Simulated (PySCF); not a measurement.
**PdF3⁺ (triplet): the SCF solver's settings**

Do solver options change the result for PdF3⁺ (triplet), or only the number of cycles?

Computed with PySCF 2.14.0. Level: each script names its method and basis.

3 further runs of the same task are left out: 3 that didn't finish. Runs told in other sessions of the task aren't counted.

**1. The system as given**

PdF3⁺ (triplet): 4 atoms, charge 1, spin multiplicity 3.

Bond lengths: Pd1–F2 1.822 Å, Pd1–F3 1.821 Å, Pd1–F4 1.865 Å. Angles: F2–Pd1–F3 165.5°, F2–Pd1–F4 96.7°, F3–Pd1–F4 97.8°.

**2. Base script**

Input file input.py:

```python
from pyscf import gto, scf, mp

mol = gto.M(
    atom='Pd 0.081 0.1453 0; F 1.7743 -0.5271 0.0001; F -1.3883 1.2203 -0.0001; F -0.806 -1.4957 0',
    basis='def2-svp',
    ecp={'Pd': 'def2-svp'},
    charge=1,
    spin=2,
    verbose=4,
)
mf = scf.UHF(mol)
mf.level_shift = 0.3
mf = mf.newton()
mf.kernel()
mp.MP2(mf, frozen=3).kernel()
mf.dip_moment()
print('orbital energies (hartree):', [e[max(0, n-3):n+3].round(4) for e, n in zip(mf.mo_energy, mol.nelec)])
```

Launch:

```console
OMP_NUM_THREADS=1 python input.py
```

The log of this run is left out.

Base result: E(SCF) = -424.512339 Eh, 7 macro-iterations, E(MP2) − E(SCF) = -0.81347 Eh, ⟨S²⟩ = 2.799.

⟨S²⟩ = 2.80 against 2.00 for a pure state: the determinant is spin-contaminated. The dipole of an ion depends on the origin. No search for the lowest state was made; open d or f shells can end in a higher solution. The triplet is typed in the script; nothing here shows that it is the ground state.

**3. Initial guess 1e**

Run 1 changes initial guess: minao → 1e.

input.py: that of step 2 with these lines changed.

```diff
@@ -11,2 +11,3 @@
 mf = scf.UHF(mol)
+mf.init_guess = '1e'
 mf.level_shift = 0.3
```

Launch:

```console
OMP_NUM_THREADS=1 python input.py
```

Output:

```text
PySCF version 2.14.0

[INPUT] verbose = 4
[INPUT] num. atoms = 4
[INPUT] num. electrons = 44
[INPUT] charge = 1
[INPUT] spin (= nelec alpha-beta = 2S) = 2
[INPUT] symmetry False subgroup None
[INPUT] Mole.unit = angstrom
[INPUT] Symbol           X                Y                Z      unit          X                Y                Z       unit  Magmom
[INPUT]  1 Pd     0.081000000000   0.145300000000   0.000000000000 AA    0.153067816090   0.274577205899   0.000000000000 Bohr   0.0
[INPUT]  2 F      1.774300000000  -0.527100000000   0.000100000000 AA    3.352941062816  -0.996074640258   0.000188972612 Bohr   0.0
[INPUT]  3 F     -1.388300000000   1.220300000000  -0.000100000000 AA   -2.623506778734   2.306032789807  -0.000188972612 Bohr   0.0
[INPUT]  4 F     -0.806000000000  -1.495700000000   0.000000000000 AA   -1.523119256399  -2.826463364512   0.000000000000 Bohr   0.0

nuclear repulsion = 182.943674753856
number of shells = 29
number of NR pGTOs = 129
number of NR cGTOs = 73
basis = def2-svp
ecp = {'Pd': 'def2-svp'}

******** <class 'pyscf.soscf.newton_ah.SecondOrderUHF'> ********
method = SecondOrderUHF
initial guess = 1e
damping factor = 0
level_shift factor = 0.3
DIIS = <class 'pyscf.scf.diis.CDIIS'>
diis_start_cycle = 1
diis_space = 8
diis_damp = 0
SCF conv_tol = 1e-09
SCF conv_tol_grad = None
SCF max_cycles = 50
direct_scf = True
direct_scf_tol = 1e-13
number electrons alpha = 23  beta = 21
******** <class 'pyscf.scf.uhf.UHF'> Newton solver flags ********
SCF tol = 1e-09
conv_tol_grad = None
max. SCF cycles = 50
direct_scf = True
direct_scf_tol = 1e-13
max_cycle_inner = 12
max_stepsize = 0.05
ah_start_tol = 1e+09
ah_level_shift = 0
ah_conv_tol = 1e-12
ah_lindep = 1e-14
ah_start_cycle = 1
ah_max_cycle = 40
ah_grad_trust_region = 2.5
kf_interval = 4
kf_trust_region = 5
canonicalization = True
Set conv_tol_grad to 3.16228e-05
Initial guess from hcore.
[... the frontier-level lines of each cycle are left out ...]

Initial guess E= -401.956461149275  |g|= 5.12695
macro= 0  E= -416.666264997085  delta_E= -14.7098  |g|= 3.50452  3 KF 15 JK
macro= 1  E= -422.549117749546  delta_E= -5.88285  |g|= 1.48737  3 KF 15 JK
macro= 2  E= -424.052437941357  delta_E= -1.50332  |g|= 0.575171  3 KF 16 JK
macro= 3  E= -424.350067413158  delta_E= -0.297629  |g|= 0.0581411  4 KF 21 JK
macro= 4  E= -424.407943964452  delta_E= -0.0578766  |g|= 0.0373963  2 KF 14 JK
macro= 5  E= -424.420450587649  delta_E= -0.0125066  |g|= 0.0770936  2 KF 7 JK
macro= 6  E= -424.441430177396  delta_E= -0.0209796  |g|= 0.0233728  4 KF 23 JK
macro= 7  E= -424.432923168188  delta_E= 0.00850701  |g|= 0.0524764  3 KF 13 JK
macro= 8  E= -424.471764385118  delta_E= -0.0388412  |g|= 0.0537048  3 KF 14 JK
macro= 9  E= -424.475006045545  delta_E= -0.00324166  |g|= 0.0661851  4 KF 20 JK
macro= 10  E= -424.504557674743  delta_E= -0.0295516  |g|= 0.036248  4 KF 20 JK
macro= 11  E= -424.513012399324  delta_E= -0.00845472  |g|= 0.0372366  3 KF 14 JK
macro= 12  E= -424.513664661198  delta_E= -0.000652262  |g|= 0.0227162  3 KF 14 JK
macro= 13  E= -424.520785787639  delta_E= -0.00712113  |g|= 0.00153654  5 KF 27 JK
macro= 14  E= -424.520789704611  delta_E= -3.91697e-06  |g|= 3.16636e-05  4 KF 35 JK
macro= 15  E= -424.52078970461  delta_E= 4.54747e-13  |g|= 1.24812e-05  1 KF 2 JK
Canonicalize SCF orbitals
macro X = 16  E=-424.52078970461  |g|= 1.24812e-05  total 52 KF 287 JK
converged SCF energy = -424.52078970461  <S^2> = 2.4341511  2S+1 = 3.2766758

******** <class 'pyscf.mp.ump2.UMP2'> ********
nocc = (np.int64(20), np.int64(18)), nmo = (70, 70)
frozen orbitals 3
E(UMP2) = -425.32733661965  E_corr = -0.806546915039807
E(SCS-UMP2) = -425.278094526237  E_corr = -0.757304821626948
E_corr(same-spin) = -0.242944011254793
E_corr(oppo-spin) = -0.563602903785015

WARN: System has nonzero charge 1; the dipole moment is origin-dependent.
Location of origin: [0. 0. 0.]

Dipole moment(X, Y, Z, Debye): -4.40718,  2.00318, -0.00035
orbital energies (hartree): [array([-0.7858, -0.7706, -0.7703, -0.2618, -0.1192, -0.1047]), array([-0.7818, -0.7702, -0.7616, -0.3042, -0.2677, -0.2164])]
```

Run time: 14 s. Hardware: 1 thread of Arm Neoverse N1, shared host.

This run: E(SCF) = -424.520790 Eh (-0.2300 eV from the base), 16 macro-iterations, E(MP2) − E(SCF) = -0.80655 Eh, ⟨S²⟩ = 2.434.

⟨S²⟩ = 2.43 against 2.00 for a pure state: the determinant is spin-contaminated.

**4. Damping 0.2**

Run 2 changes damping: none → 0.2.

input.py: that of step 2 with these lines changed.

```diff
@@ -12,2 +12,4 @@
 mf.level_shift = 0.3
+mf.damp = 0.2
+mf.diis_start_cycle = 8
 mf = mf.newton()
```

Launch:

```console
OMP_NUM_THREADS=1 python input.py
```

Output:

```text
PySCF version 2.14.0

[INPUT] verbose = 4
[INPUT] num. atoms = 4
[INPUT] num. electrons = 44
[INPUT] charge = 1
[INPUT] spin (= nelec alpha-beta = 2S) = 2
[INPUT] symmetry False subgroup None
[INPUT] Mole.unit = angstrom
[INPUT] Symbol           X                Y                Z      unit          X                Y                Z       unit  Magmom
[INPUT]  1 Pd     0.081000000000   0.145300000000   0.000000000000 AA    0.153067816090   0.274577205899   0.000000000000 Bohr   0.0
[INPUT]  2 F      1.774300000000  -0.527100000000   0.000100000000 AA    3.352941062816  -0.996074640258   0.000188972612 Bohr   0.0
[INPUT]  3 F     -1.388300000000   1.220300000000  -0.000100000000 AA   -2.623506778734   2.306032789807  -0.000188972612 Bohr   0.0
[INPUT]  4 F     -0.806000000000  -1.495700000000   0.000000000000 AA   -1.523119256399  -2.826463364512   0.000000000000 Bohr   0.0

nuclear repulsion = 182.943674753856
number of shells = 29
number of NR pGTOs = 129
number of NR cGTOs = 73
basis = def2-svp
ecp = {'Pd': 'def2-svp'}

******** <class 'pyscf.soscf.newton_ah.SecondOrderUHF'> ********
method = SecondOrderUHF
initial guess = minao
damping factor = 0.2
level_shift factor = 0.3
DIIS = <class 'pyscf.scf.diis.CDIIS'>
diis_start_cycle = 8
diis_space = 8
diis_damp = 0
SCF conv_tol = 1e-09
SCF conv_tol_grad = None
SCF max_cycles = 50
direct_scf = True
direct_scf_tol = 1e-13
number electrons alpha = 23  beta = 21
******** <class 'pyscf.scf.uhf.UHF'> Newton solver flags ********
SCF tol = 1e-09
conv_tol_grad = None
max. SCF cycles = 50
direct_scf = True
direct_scf_tol = 1e-13
max_cycle_inner = 12
max_stepsize = 0.05
ah_start_tol = 1e+09
ah_level_shift = 0
ah_conv_tol = 1e-12
ah_lindep = 1e-14
ah_start_cycle = 1
ah_max_cycle = 40
ah_grad_trust_region = 2.5
kf_interval = 4
kf_trust_region = 5
canonicalization = True
Set conv_tol_grad to 3.16228e-05
[... the frontier-level lines of each cycle are left out ...]

Initial guess E= -424.018433158478  |g|= 0.799438
macro= 0  E= -424.329227941046  delta_E= -0.310795  |g|= 0.784771  2 KF 14 JK
macro= 1  E= -424.450487219553  delta_E= -0.121259  |g|= 0.179616  3 KF 18 JK
macro= 2  E= -424.497984136051  delta_E= -0.0474969  |g|= 0.137166  4 KF 19 JK
macro= 3  E= -424.51038968672  delta_E= -0.0124056  |g|= 0.0348912  3 KF 15 JK
macro= 4  E= -424.512310408823  delta_E= -0.00192072  |g|= 0.0043762  4 KF 21 JK
macro= 5  E= -424.51233894811  delta_E= -2.85393e-05  |g|= 7.53866e-05  3 KF 23 JK
macro= 6  E= -424.512338948111  delta_E= -5.68434e-13  |g|= 1.07912e-05  1 KF 2 JK
Canonicalize SCF orbitals
macro X = 7  E=-424.512338948111  |g|= 1.07912e-05  total 21 KF 120 JK
converged SCF energy = -424.512338948111  <S^2> = 2.7989867  2S+1 = 3.4922695

******** <class 'pyscf.mp.ump2.UMP2'> ********
nocc = (np.int64(20), np.int64(18)), nmo = (70, 70)
frozen orbitals 3
E(UMP2) = -425.325808333105  E_corr = -0.813469384994071
E(SCS-UMP2) = -425.272264371185  E_corr = -0.759925423074404
E_corr(same-spin) = -0.249505198752094
E_corr(oppo-spin) = -0.563964186241977

WARN: System has nonzero charge 1; the dipole moment is origin-dependent.
Location of origin: [0. 0. 0.]

Dipole moment(X, Y, Z, Debye): -4.31304,  2.85114, -0.00029
orbital energies (hartree): [array([-0.8191, -0.8006, -0.7722, -0.2707, -0.157 , -0.1117]), array([-0.7935, -0.7753, -0.7674, -0.3214, -0.263 , -0.2291])]
```

It took 7.2 s on 1 thread of Arm Neoverse N1, shared host.

Outcome: E(SCF) = -424.512339 Eh (no change), 7 macro-iterations, E(MP2) − E(SCF) = -0.81347 Eh, ⟨S²⟩ = 2.799.

**5. All runs together**

| run | E(SCF) (hartree) | from base (eV) | cycles | gap, α spin (eV) | after the SCF |
| --- | --- | --- | --- | --- | --- |
| base | -424.512339 | 0 | 7 macro | 13.65 | MP2 correlation -22.136 eV, core frozen |
| initial guess 1e | -424.520790 | -0.2300 | 16 macro | 13.84 | MP2 correlation -21.947 eV, core frozen |
| damping 0.2 | -424.512339 | 0.0000 | 7 macro | 13.65 | MP2 correlation -22.136 eV, core frozen |

Wall time on 1 thread of Arm Neoverse N1, shared host, start-up included: base 7.3 s; initial guess 1e 14 s; damping 0.2 7.2 s.

Distance from each run's final energy (log10 hartree) by cycle:

| run | cycle 1 | cycle 2 | cycle 3 | cycle 5 | cycle 8 | cycle 12 |
| --- | --- | --- | --- | --- | --- | --- |
| base | -0.7 | -1.2 | -1.8 | -4.5 | done | done |
| initial guess 1e | 0.9 | 0.3 | -0.3 | -0.9 | -1.1 | -2.1 |
| damping 0.2 | -0.7 | -1.2 | -1.8 | -4.5 | done | done |

In words: The SCF energy stays the same, to the digits that matter, with damping 0.2. With initial guess 1e the SCF ends in another solution, 0.23 eV lower: the path to self-consistency decides the state here. The cycles with damping 0.2 repeat those of the base digit for digit, so the setting never acted.
